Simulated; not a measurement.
# SnSiH4ClF (SMILES [F][SnH]([SiH3])[Cl]): wB97X/def2-SVP (core potential)

What is the vertical ionisation energy of SnSiH4ClF at wB97X/def2-SVP (core potential)? 

Program for the calculation: unnamed code.

104 further runs of the same task are left out: 6 that didn't finish, 98 set aside as unsound or not needed. Runs told in other sessions of the task aren't counted.

### Step 1. The molecule

SnSiH4ClF: 8 atoms, total charge 0, spin state singlet. SMILES: `[F][SnH]([SiH3])[Cl]`. The shape is that of a PBE0-D4/def2-TZVP optimisation.

Bond lengths: F1–Sn2 1.922 Å, Sn2–Si3 2.562 Å, Sn2–Cl4 2.326 Å, Sn2–H5 1.703 Å, Si3–H6 1.483 Å, Si3–H7 1.483 Å, Si3–H8 1.481 Å. Some angles: F1–Sn2–Si3 106.4°, F1–Sn2–Cl4 104.0°, Si3–Sn2–Cl4 108.4°, F1–Sn2–H5 104.3°, Si3–Sn2–H5 125.0°, Cl4–Sn2–H5 106.7°, Sn2–Si3–H6 108.7°, Sn2–Si3–H7 107.9°, Sn2–Si3–H8 107.4°, H6–Si3–H7 110.5°.

### Step 2. The energy at wB97X/def2-SVP (core potential)

input.yaml

```yaml
crystal:
  periodic: [false, false, false]
  atoms:
    - {symbol: F, position_ang: [-2.164400, 1.207300, 0.065000]}
    - {symbol: Sn, position_ang: [-0.491100, 0.743900, -0.760400]}
    - {symbol: Si, position_ang: [0.772400, -0.710700, 0.928600]}
    - {symbol: Cl, position_ang: [-1.103700, -0.588800, -2.566200]}
    - {symbol: H, position_ang: [0.081000, 2.212200, -1.406000]}
    - {symbol: H, position_ang: [1.077500, 0.107800, 2.127500]}
    - {symbol: H, position_ang: [2.025400, -1.174900, 0.284900]}
    - {symbol: H, position_ang: [-0.104900, -1.854000, 1.270900]}
basis:
  gaussian: {orbitals: def2-SVP}
magnetization: {spin_polarized: false, initial_magnetization: 0}
hamiltonian: {xc: {name: wB97X}}
accuracy: high
output: {orbitals: {seedname: orbitals}}
```

The run is started by

```
$ dft run input.yaml --threads 1 --pin off --max-ram 3480MiB --events-out events.jsonl --progress --plain --runs-dir runs
```

Log:

```text
Warning: RAYON_NUM_THREADS=1 ignored (pool sized by the plan → 1); use --threads N
Functional definition: wB97X
  name "wB97X"
  parameter omega = 0.3/bohr
  parameter cx = 0.157706
  parameter cx1 = 0.726479
  parameter cx2 = 1.04760
  parameter cx3 = -5.70635
  parameter cx4 = 13.2794
  parameter css1 = -4.33879
  parameter css2 = 18.2308
  parameter css3 = -31.7430
  parameter css4 = 17.2901
  parameter cos1 = 2.37031
  parameter cos2 = -11.3995
  parameter cos3 = 6.58405
  parameter cos4 = -3.78132
  exchange = spin_sum(e_x_unif_sr(omega)*poly(b97_u_x, 1 - cx, cx1, cx2, cx3, cx4)) + cx*exact_x_sr(omega)
      + exact_x_lr(omega)
  correlation = spin_sum(e_c_pw_same_spin*poly(b97_u_same, 1, css1, css2, css3, css4))
      + integral(e_c_pw_opposite_spin*poly(b97_u_opposite, 1, cos1, cos2, cos3, cos4))
2115 factors; integrals over basis functions are off by at most 7.7e-9 eV
428 factors; integrals over basis functions are off by at most 2.5e-9 eV
mean field evaluation 1: about -29004.1901 eV, gradient 3.8e1 eV
mean field evaluation 2: about -29003.2360 eV, gradient 5.1e1 eV
mean field evaluation 4: about -29007.1905 eV, gradient 1.3e0 eV
mean field evaluation 8: about -29007.2582 eV, gradient 4.5e-2 eV
mean field evaluation 16: about -29007.2582 eV, gradient 4.8e-5 eV
mean field -29007.25816630 eV, -1065.9970757856 hartree, gradient 5.4e-8 eV, S^2 0.000000; 0 other end points of the search recorded, 0 dependent functions left out
reference -29007.25816272 eV, -1065.9970756543 hartree; 33, 33 occupied and 63, 63 virtual orbitals, 2115 factors
Total energy: -29007.25816272 eV, -1065.9970756543 hartree
```

Wall time 66 s (1 thread of Arm Neoverse N1, shared host); peak memory 0.65 GiB.

### Step 3. The doublet cation, same level

job.yaml

```yaml
crystal:
  periodic: [false, false, false]
  atoms:
    - {symbol: F, position_ang: [-2.164400, 1.207300, 0.065000]}
    - {symbol: Sn, position_ang: [-0.491100, 0.743900, -0.760400]}
    - {symbol: Si, position_ang: [0.772400, -0.710700, 0.928600]}
    - {symbol: Cl, position_ang: [-1.103700, -0.588800, -2.566200]}
    - {symbol: H, position_ang: [0.081000, 2.212200, -1.406000]}
    - {symbol: H, position_ang: [1.077500, 0.107800, 2.127500]}
    - {symbol: H, position_ang: [2.025400, -1.174900, 0.284900]}
    - {symbol: H, position_ang: [-0.104900, -1.854000, 1.270900]}
basis:
  gaussian: {orbitals: def2-SVP}
total_charge: 1
magnetization: {spin_polarized: true, initial_magnetization: 1}
hamiltonian: {xc: {name: wB97X}}
accuracy: high
output: {orbitals: {seedname: orbitals}}
```

The run is started by

```
$ dft run job.yaml --threads 1 --pin off --max-ram 3480MiB --events-out events.jsonl --progress --plain --runs-dir runs
```

Log:

```text
Warning: RAYON_NUM_THREADS=1 ignored (pool sized by the plan → 1); use --threads N
[... 17 set-up lines as earlier in the session ...]
      + exact_x_lr(omega)
[... 1 set-up line as earlier in the session ...]
      + integral(e_c_pw_opposite_spin*poly(b97_u_opposite, 1, cos1, cos2, cos3, cos4))
2116 factors; integrals over basis functions are off by at most 7.7e-9 eV
427 factors; integrals over basis functions are off by at most 2.5e-9 eV
mean field evaluation 1: about -28988.5396 eV, gradient 4.5e1 eV
mean field evaluation 2: about -28961.9846 eV, gradient 9.6e1 eV
mean field evaluation 4: about -28996.4465 eV, gradient 4.4e0 eV
mean field evaluation 8: about -28996.6420 eV, gradient 3.4e-1 eV
mean field evaluation 16: about -28996.6514 eV, gradient 1.8e-2 eV
mean field evaluation 32: about -28996.6515 eV, gradient 1.1e-4 eV
mean field evaluation 64: about -28996.3858 eV, gradient 2.4e0 eV
mean field -28996.65147103 eV, -1065.6072869241 hartree, gradient 5.8e-8 eV, S^2 0.762456; 6 other end points of the search recorded, 0 dependent functions left out
reference -28996.65146748 eV, -1065.6072867936 hartree; 33, 32 occupied and 63, 64 virtual orbitals, 2116 factors
Total energy: -28996.65146748 eV, -1065.6072867936 hartree
```

Wall time 4.1 min (1 thread of Arm Neoverse N1, shared host); peak memory 1.1 GiB.

### Step 4. What came out

Level: wB97X/def2-SVP (core potential).

| quantity | value |
| --- | --- |
| singlet SnSiH4ClF: total energy | -1065.99708 Eh |
| singlet SnSiH4ClF: HOMO energy | -10.56 eV |
| singlet SnSiH4ClF: LUMO energy | 1.06 eV |
| singlet SnSiH4ClF: HOMO–LUMO gap | 11.62 eV |
| doublet cation: total energy | -1065.60729 Eh |
| doublet cation: HOMO energy (highest over α and β) | -16.63 eV |
| doublet cation: LUMO energy (lowest over α and β) | -10.62 eV |
| doublet cation: ⟨S²⟩ | 0.762 |
| vertical ionisation energy (to the doublet cation) | 10.607 eV |

The vertical ionisation energy comes to 10.61 eV (1023 kJ/mol). The negative HOMO energy of the first species, 10.56 eV, lies 0.05 eV below that difference.
